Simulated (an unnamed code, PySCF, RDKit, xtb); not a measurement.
# C3H3FNa+: a search for the lowest isomer

Given the formula C3H3FNa+ (charge +1) and nothing else, which arrangement of the atoms is the most stable in the gas at 298.15 K, and what are its properties?

The funnel: GFN2-xTB relaxations, single points with a density functional, relaxations at B3LYP-D3(BJ)/def2-SVP, harmonic vibrations, and a last energy at a higher level. All values are calculated.

7 further runs of the same task are left out: 7 set aside as unsound or not needed.

### Step 1. Possible bonding patterns

A program enumerates the bonding patterns with one Lewis structure each (two rings at most, one unusual centre or charged pair), with their diastereomers. O–O, O–halogen and N–halogen bonds and N–N–N chains are not drawn. That gives 31 candidates.

c017 C=[C+][C@H](F)[Na]; c079 FC/[C+]=[CH]/[Na]; c087 F[C@]1([Na])[CH+]C1; c118 C/[C+]=[C](/F)[Na]; c133 F[C@H]1[CH+][C@@H]1[Na]; c135 C/[C]([Na])=[C+]/F; c198 F/C=C/[CH+][Na]; c281 C/[C]([Na])=[C+]\F; c297 [CH2+]/C=[C](/F)[Na]; c364 C/C(F)=[C+]/[Na]; c403 FC/C=[C+]\[Na]; c407 [CH2+]/C(F)=[CH]/[Na]; c415 F/C=[C+]/[CH2][Na]; c457 F[C+]1C[C@@H]1[Na]; c470 [CH+]=[C]([Na])CF; c549 F[C@@H]1[CH+][C@@H]1[Na]; c560 F/[C+]=C\[CH2][Na]; c773 F/C=[C+]\[CH2][Na]; c812 F/C=C\[CH+][Na]; c821 [CH2+]/C(F)=[CH]\[Na]; c835 [CH+]=C[C@H](F)[Na]; c900 F/[C+]=C/[CH2][Na]; c912 FC/C=[C+]/[Na]; c916 [CH2+]/C=[C](\F)[Na]; c921 [CH+]=C(F)[CH2][Na]; c950 [CH2+]/[C]([Na])=C/F; c954 F[C@@H]1C[C+]1[Na]; c958 FC/[C+]=[CH]\[Na]; c972 C/[C+]=[C](\F)[Na]; c982 [CH2+]/[C]([Na])=C\F; c991 C/C(F)=[C+]\[Na].

Candidates are built by distance geometry, with a force field where one applies, in up to four conformers (letters a to d). 16 starts with atoms placed at random are added, to find patterns that the rules miss.

### Step 2. Search with GFN2-xTB

All 59 starts are relaxed the same way. One of them, c968 (atoms placed at random), in full:

Contents of start.xyz:

```xyz
8
c968
C      0.771230    -0.943000     0.440070
C     -2.136570     0.185690     0.192580
C      0.688050     0.592450     1.005270
F      1.004390    -0.727000    -0.736950
Na    -0.134640     1.214690    -1.696430
H      0.462080     1.830770     1.094600
H      1.846960     1.080270    -1.130880
H     -0.061730    -2.082900     0.977150
```

Run with:

```sh
$ xtb start.xyz --gfn 2 --opt --chrg 1
```

Output, cut to the lines that bear on the results:

```text
* xtb version 6.7.1
[...]
          :  # basis functions                  23          :
[...]
          :  # electrons                        22          :
[...]
          :  Hamiltonian                  GFN2-xTB          :
[...]
          :  net charge                          1          :
          :  unpaired electrons                  0          :
[...]
   *** convergence criteria satisfied after 83 iterations ***
[...]
   *** GEOMETRY OPTIMIZATION CONVERGED AFTER 28 ITERATIONS ***
[...]
   *** convergence criteria satisfied after 3 iterations ***
[...]
         ::                     SUMMARY                     ::
         :::::::::::::::::::::::::::::::::::::::::::::::::::::
         :: total energy             -12.374090769780 Eh    ::
         :: gradient norm              0.000702692170 Eh/a0 ::
         :: HOMO-LUMO gap              1.851193369564 eV    ::
         ::.................................................::
         :: SCC energy               -12.498452229854 Eh    ::
         :: -> isotropic ES            0.141298093819 Eh    ::
         :: -> anisotropic ES         -0.006803585747 Eh    ::
         :: -> anisotropic XC          0.004774896402 Eh    ::
         :: -> dispersion             -0.002718832873 Eh    ::
         :: repulsion energy           0.124361460074 Eh    ::
         :: add. restraining           0.000000000000 Eh    ::
         :: total charge               1.000000000000 e     ::
         :::::::::::::::::::::::::::::::::::::::::::::::::::::
[...]
        11        2.0000           -0.5887850             -16.0217 (HOMO)
        12                         -0.5207549             -14.1705 (LUMO)
[...]
          | TOTAL ENERGY              -12.374090769780 Eh   |
          | GRADIENT NORM               0.000702692170 Eh/α |
          | HOMO-LUMO GAP               1.851193369564 eV   |
           -------------------------------------------------
[...]
```

### Step 3. What the search left

59 of the 59 relaxations converged; 29 ended on a minimum already found. 30 distinct structures remain, the lowest 22 here:

| label | start | SMILES after | spin | energy (kcal/mol) | note |
| --- | --- | --- | --- | --- | --- |
| c958a | drawn | [CH][C][CH2][F][Na] ‡ | singlet | 0.0 | bonds changed |
| c982a | drawn and random | [CH2][C][CH][F][Na] ‡ | singlet | 2.5 | bonds changed |
| c281a | drawn | [CH3][C][C][F][Na] ‡ | singlet | 3.6 | bonds changed |
| c549a | drawn | [Na][F][CH]1[CH][CH]1 ‡ | singlet | 11.0 | bonds changed |
| c470b | drawn | [F][CH2][C][CH][Na] ‡ | singlet | 16.4 | bonds changed |
| c773a | drawn | [CH2][C][CH][F].[Na] ‡ | singlet | 19.0 | loosely bound |
| c415a | drawn | [CH2][C][CH][F].[Na] ‡ | singlet | 19.0 | loosely bound |
| c107 | random and drawn | [Na][F][C]1[CH][CH2]1 ‡ | singlet | 25.6 |  |
| c921b | drawn | [CH]1[CH2][C]12[F][Na]2 ‡ | singlet | 25.6 | bonds changed |
| c560a | drawn | [F][C]1[CH][CH2]1.[Na] ‡ | singlet | 27.8 | loosely bound |
| c133a | drawn | [F][CH]1[CH][CH]1[Na] ‡ | singlet | 32.2 |  |
| c560c | drawn and random | [F][C]1[CH][CH2]1.[Na] ‡ | singlet | 36.1 | loosely bound |
| c921a | drawn | [F][C]1[CH][CH2]1[Na] ‡ | singlet | 36.2 | bonds changed |
| c297a | drawn | [CH2+]/C=[C](/F)[Na] | singlet | 38.0 |  |
| c560b | drawn | [CH2][CH][C]([F])[Na] ‡ | singlet | 40.2 | bonds changed |
| c912c | drawn | FC/C=[C+]/[Na] | singlet | 46.6 |  |
| c812a | drawn and random | F/C=C\[CH+][Na] | singlet | 48.3 |  |
| c912a | drawn and random | FC/C=[C+]/[Na] | singlet | 49.7 |  |
| c168 | random and drawn | F[C@@H]1C[C+]1[Na] | singlet | 50.5 |  |
| c855 | random | [CH2]1[C]2[Na][F][CH]12 ‡ | singlet | 50.9 |  |
| c198b | drawn | F/C=C/[CH+][Na] | singlet | 51.3 |  |
| c198a | drawn | F/C=C/[CH+][Na] | singlet | 51.6 |  |

‡ marks the bonded skeleton alone, with all bonds drawn single: no Lewis structure was assigned that passes a check against the bond lengths.

### Step 4. Screening with a density functional

A choice of the minima (the low ones first, few conformers of a pattern, up to a cap) and the lowest that fell apart get a single point at r2SCAN-D4/def2-SVP on the tight-binding geometry, and one at HF/STO-3G for comparison. The lowest singlets are also tried as triplets at the same geometry (label ending in t). The first, c958a:

Contents of input.yaml:

```yaml
crystal:
  periodic: [false, false, false]
  atoms:
    - symbol: C
      position_ang: [-0.423812, 1.324524, 1.529108]
    - symbol: C
      position_ang: [-0.103563, -0.044389, 1.867308]
    - symbol: C
      position_ang: [0.164250, -1.180485, 2.149555]
    - symbol: F
      position_ang: [-0.996530, 1.353330, 0.241517]
    - symbol: Na
      position_ang: [-1.175708, -0.383008, -0.704441]
    - symbol: H
      position_ang: [-1.166793, 1.747919, 2.212266]
    - symbol: H
      position_ang: [0.471549, 1.952961, 1.488145]
    - symbol: H
      position_ang: [0.435243, -2.140251, 2.496670]
basis:
  gaussian:
    orbitals: def2-SVP
total_charge: 1
hamiltonian:
  xc: {name: r2SCAN}
  dispersion: d4
scf:
  lower_state_search: off
```

Run with:

```sh
$ dft run input.yaml --threads 1 --pin off --max-ram 2610MiB --events-out events.jsonl --progress --plain --runs-dir runs
```

Output, cut to the lines that bear on the results:

```text
Warning: RAYON_NUM_THREADS=1 ignored (pool sized by the plan → 1); use --threads N
Functional definition: r2SCAN
  name "r2SCAN"
[...]
971 factors; their error is unknown
[...]
mean field -10275.81669453 eV, -377.6292983253 hartree, gradient 1.9e-6 eV, S^2 0.000000; 0 other end points of the search recorded, 0 dependent functions left out
reference -10275.81671640 eV, -377.6292991289 hartree; 20, 20 occupied and 66, 66 virtual orbitals, 971 factors
Total energy: -10275.84435447 eV, -377.6303148093 hartree
Checks for a lower state left out: stability, starts, cluster_reference, orbital_swaps, neighbouring_geometries, increment
```

Run time: 2.8 s. Hardware: 1 thread of Arm Neoverse V1, shared host.

Relative energies in kcal/mol, each column from its lowest structure that stays in one piece:

| label | SMILES | spin | GFN2-xTB | HF/STO-3G | r2SCAN-D4/def2-SVP |
| --- | --- | --- | --- | --- | --- |
| c982a | [CH2][C][CH][F][Na] ‡ | singlet | 2.5 | 13.5 | 0.0 |
| c958a | [CH][C][CH2][F][Na] ‡ | singlet | 0.0 | 0.0 | 2.0 |
| c549a | [Na][F][CH]1[CH][CH]1 ‡ | singlet | 11.0 | 19.6 | 2.1 |
| c415a | [CH2][C][CH][F].[Na] ‡ | singlet | 19.0 | 42.1 | 13.6 |
| c773a | [CH2][C][CH][F].[Na] ‡ | singlet | 19.0 | 42.1 | 13.6 |
| c470b | [F][CH2][C][CH][Na] ‡ | singlet | 16.4 | 29.0 | 17.4 |
| c281a | [CH3][C][C][F][Na] ‡ | singlet | 3.6 | 7.9 | 22.0 |
| c107 | [Na][F][C]1[CH][CH2]1 ‡ | singlet | 25.6 | 28.7 | 25.1 |
| c921b | [CH]1[CH2][C]12[F][Na]2 ‡ | singlet | 25.6 | 27.7 | 27.7 |
| c560a | [F][C]1[CH][CH2]1.[Na] ‡ | singlet | 27.8 | 46.9 | 27.8 |
| c546 | [CH2][C][C][Na].[FH] ‡ | singlet | 73.4 | 102.2 | 57.3 |
| c982at | [CH2][C][CH][F][Na] ‡ | triplet | – | – | 95.3 |
| c549at | [Na][F][CH]1[CH][CH]1 ‡ | triplet | – | – | 112.9 |
| c958at | [CH][C][CH2][F][Na] ‡ | triplet | – | – | 122.3 |

‡ marks the bonded skeleton alone, with all bonds drawn single: no Lewis structure was assigned that passes a check against the bond lengths.

### Step 5. Relaxing the best candidates

6 candidates are relaxed at B3LYP-D3(BJ)/def2-SVP (chosen among the lowest in one piece). The first, c982a:

Contents of input.yaml:

```yaml
crystal:
  periodic: [false, false, false]
  atoms:
    - {symbol: C, position_ang: [-0.389544, 2.063770, -2.146482]}
    - {symbol: C, position_ang: [-0.581321, 1.429558, -1.038119]}
    - {symbol: C, position_ang: [-0.799180, 0.764054, 0.048260]}
    - {symbol: F, position_ang: [-0.217115, 1.171861, 1.272759]}
    - {symbol: Na, position_ang: [0.667248, 1.830941, 2.872664]}
    - {symbol: H, position_ang: [-1.045970, 2.857549, -2.466746]}
    - {symbol: H, position_ang: [0.422175, 1.810990, -2.810492]}
    - {symbol: H, position_ang: [-1.398092, -0.119906, 0.188143]}
basis:
  gaussian:
    orbitals: def2-SVP
total_charge: 1
relax:
  f_tol: 0.003
scf:
  lower_state_search: off
hamiltonian:
  xc: {name: B3LYP}
  dispersion: d3bj
```

Run with:

```sh
$ dft run input.yaml --threads 1 --pin off --max-ram 2610MiB --events-out events.jsonl --progress --plain --runs-dir runs
```

Output:

```text
Warning: RAYON_NUM_THREADS=1 ignored (pool sized by the plan → 1); use --threads N
The last accepted step is kept in runs//last_step.txt (removed where the run ends without a failure and the disk answers)
Functional definition: B3LYP
  name "B3LYP"
  parameter a0 = 0.2
  parameter ax = 0.72
  parameter ac = 0.81
  exchange = (1 - a0 - ax)*slater_x + ax*b88_x + a0*exact_x
  correlation = (1 - ac)*vwn_rpa_c + ac*lyp_c
these checks for a lower state are left out or cut short: stability, starts, cluster_reference, orbital_swaps, neighbouring_geometries, increment
949 factors; integrals over basis functions are off by at most 2.5e-4 eV
mean field evaluation 1: about -10270.4753 eV, gradient 6.6e1 eV
mean field evaluation 2: about -10267.4405 eV, gradient 8.3e1 eV
mean field evaluation 4: about -10280.1798 eV, gradient 3.0e0 eV
mean field evaluation 8: about -10280.2315 eV, gradient 3.2e-1 eV
mean field evaluation 16: about -10280.2318 eV, gradient 5.1e-6 eV
mean field -10280.23177291 eV, -377.7915494630 hartree, gradient 5.3e-6 eV, S^2 0.000000; 0 other end points of the search recorded, 0 dependent functions left out
the calculation of the forces begins
reference -10280.23206919 eV, -377.7915603512 hartree; 20, 20 occupied and 66, 66 virtual orbitals, 949 factors
relax step   1: F+E_penalty+E_count = -10280.45858170 eV  Δ(F+E_penalty+E_count) = +0.000e0 eV  max|allowed force component| = 8.193e-1 eV/Å  Δτ_max = 0.0000 Å  (15 SCF iters, accepted)
these checks for a lower state are left out or cut short: stability, starts, cluster_reference, orbital_swaps, neighbouring_geometries, increment
949 factors; integrals over basis functions are off by at most 2.7e-4 eV
mean field -10280.26773532 eV, -377.7928710572 hartree, gradient 8.2e-7 eV, S^2 0.000000; 0 other end points of the search recorded, 0 dependent functions left out
the calculation of the forces begins
reference -10280.26803255 eV, -377.7928819802 hartree; 20, 20 occupied and 66, 66 virtual orbitals, 949 factors
relax step   2: F+E_penalty+E_count = -10280.49237159 eV  Δ(F+E_penalty+E_count) = -3.379e-2 eV  max|allowed force component| = 6.036e-1 eV/Å  Δτ_max = 0.0619 Å  (21 SCF iters, accepted)
these checks for a lower state are left out or cut short: stability, starts, cluster_reference, orbital_swaps, neighbouring_geometries, increment
949 factors; integrals over basis functions are off by at most 2.8e-4 eV
mean field evaluation 32: about -10280.3004 eV, gradient 8.2e-7 eV
mean field -10280.30038622 eV, -377.7940709558 hartree, gradient 8.2e-7 eV, S^2 0.000000; 0 other end points of the search recorded, 0 dependent functions left out
the calculation of the forces begins
reference -10280.30068466 eV, -377.7940819232 hartree; 20, 20 occupied and 66, 66 virtual orbitals, 949 factors
relax step   3: F+E_penalty+E_count = -10280.52398169 eV  Δ(F+E_penalty+E_count) = -3.161e-2 eV  max|allowed force component| = 4.394e-1 eV/Å  Δτ_max = 0.0601 Å  (21 SCF iters, accepted)
[... from here on, the SCF cycles and remarks between the steps are left out ...]
relax step   4: F+E_penalty+E_count = -10280.54356288 eV  Δ(F+E_penalty+E_count) = -1.958e-2 eV  max|allowed force component| = 3.441e-1 eV/Å  Δτ_max = 0.0376 Å  (23 SCF iters, accepted)
relax step   5: F+E_penalty+E_count = -10280.55339432 eV  Δ(F+E_penalty+E_count) = -9.831e-3 eV  max|allowed force component| = 1.243e-1 eV/Å  Δτ_max = 0.0292 Å  (23 SCF iters, accepted)
relax step   6: F+E_penalty+E_count = -10280.55379309 eV  Δ(F+E_penalty+E_count) = -3.988e-4 eV  max|allowed force component| = 1.204e-1 eV/Å  Δτ_max = 0.0132 Å  (14 SCF iters, accepted)
relax step   7: F+E_penalty+E_count = -10280.55431674 eV  Δ(F+E_penalty+E_count) = -5.236e-4 eV  max|allowed force component| = 5.750e-2 eV/Å  Δτ_max = 0.0064 Å  (15 SCF iters, accepted)
relax step   8: F+E_penalty+E_count = -10280.55455700 eV  Δ(F+E_penalty+E_count) = -2.403e-4 eV  max|allowed force component| = 2.682e-2 eV/Å  Δτ_max = 0.0058 Å  (15 SCF iters, accepted)
relax step   9: F+E_penalty+E_count = -10280.55474377 eV  Δ(F+E_penalty+E_count) = -1.868e-4 eV  max|allowed force component| = 2.163e-2 eV/Å  Δτ_max = 0.0149 Å  (14 SCF iters, accepted)
relax step  10: F+E_penalty+E_count = -10280.55520836 eV  Δ(F+E_penalty+E_count) = -4.646e-4 eV  max|allowed force component| = 2.056e-2 eV/Å  Δτ_max = 0.0378 Å  (23 SCF iters, accepted)
relax step  11: F+E_penalty+E_count = -10280.55507487 eV  Δ(F+E_penalty+E_count) = +1.335e-4 eV  max|allowed force component| = 9.437e-2 eV/Å  Δτ_max = 0.0739 Å  (22 SCF iters, rejected (line search))
relax step  12: F+E_penalty+E_count = -10280.55538810 eV  Δ(F+E_penalty+E_count) = -1.797e-4 eV  max|allowed force component| = 2.518e-2 eV/Å  Δτ_max = 0.0360 Å  (23 SCF iters, accepted)
relax step  13: F+E_penalty+E_count = -10280.55549784 eV  Δ(F+E_penalty+E_count) = -1.097e-4 eV  max|allowed force component| = 1.619e-2 eV/Å  Δτ_max = 0.0321 Å  (23 SCF iters, accepted)
relax step  14: F+E_penalty+E_count = -10280.55550168 eV  Δ(F+E_penalty+E_count) = -3.834e-6 eV  max|allowed force component| = 1.881e-2 eV/Å  Δτ_max = 0.0052 Å  (14 SCF iters, accepted)
relax step  15: F+E_penalty+E_count = -10280.55553408 eV  Δ(F+E_penalty+E_count) = -3.240e-5 eV  max|allowed force component| = 8.373e-3 eV/Å  Δτ_max = 0.0028 Å  (14 SCF iters, accepted)
relax step  16: F+E_penalty+E_count = -10280.55553438 eV  Δ(F+E_penalty+E_count) = -3.034e-7 eV  max|allowed force component| = 5.516e-3 eV/Å  Δτ_max = 0.0013 Å  (13 SCF iters, accepted)
these checks for a lower state are left out or cut short: stability, starts, cluster_reference, orbital_swaps, neighbouring_geometries, increment
949 factors; integrals over basis functions are off by at most 2.7e-4 eV
mean field -10280.33275797 eV, -377.7952605955 hartree, gradient 1.0e-6 eV, S^2 0.000000; 0 other end points of the search recorded, 0 dependent functions left out
the calculation of the forces begins
reference -10280.33305699 eV, -377.7952715842 hartree; 20, 20 occupied and 66, 66 virtual orbitals, 949 factors
relax step  17: F+E_penalty+E_count = -10280.55554057 eV  Δ(F+E_penalty+E_count) = -6.186e-6 eV  max|allowed force component| = 1.441e-3 eV/Å  Δτ_max = 0.0009 Å  (13 SCF iters, accepted)
Total energy: -10280.55583959 eV, -377.8034586938 hartree
Atom 0 at    -0.377448     2.078480    -2.140227 Å, force     0.000298     0.000855    -0.000617 eV/Å
Atom 1 at    -0.591883     1.410986    -1.035057 Å, force    -0.000578    -0.000632    -0.000112 eV/Å
Atom 2 at    -0.838181     0.711455     0.033346 Å, force    -0.000840    -0.001441    -0.000178 eV/Å
Atom 3 at    -0.264660     1.091078     1.268192 Å, force     0.000210     0.000146     0.001437 eV/Å
Atom 4 at     0.755386     1.965020     2.880967 Å, force     0.000426     0.000285     0.000648 eV/Å
Atom 5 at    -1.032131     2.904749    -2.442362 Å, force     0.000488    -0.000461    -0.000268 eV/Å
Atom 6 at     0.459026     1.827471    -2.803471 Å, force    -0.000286     0.000531    -0.000561 eV/Å
Atom 7 at    -1.451908    -0.180423     0.158598 Å, force     0.000282     0.000717    -0.000349 eV/Å
Dipole moment:     0.682006     0.451696     1.473192 e Å
Checks for a lower state left out: stability, starts, cluster_reference, orbital_swaps, neighbouring_geometries, increment
```

Run time: 47 s. Hardware: 1 thread of Arm Neoverse V1, shared host.

Energy change by step (eV): 0.0000, -0.0338, -0.0654, -0.0850, -0.0948, -0.0952, -0.0957, -0.0960, -0.0962, -0.0966, -0.0965, -0.0968, -0.0969, -0.0969, -0.0970, -0.0970, -0.0970.

After the run. Bond lengths: C1–C2 1.309 Å, C2–C3 1.301 Å, C3–F4 1.413 Å, F4–Na5 2.099 Å, C1–H6 1.097 Å, C1–H7 1.097 Å, C3–H8 1.090 Å. Angles: C1–C2–C3 177.5°, C2–C3–F4 119.8°, C3–F4–Na5 168.6°, C2–C1–H6 121.3°, C2–C1–H7 121.3°, C2–C3–H8 129.9°, F4–C3–H8 110.4°, H6–C1–H7 117.5°.

(Continued in part 2 of 3.)
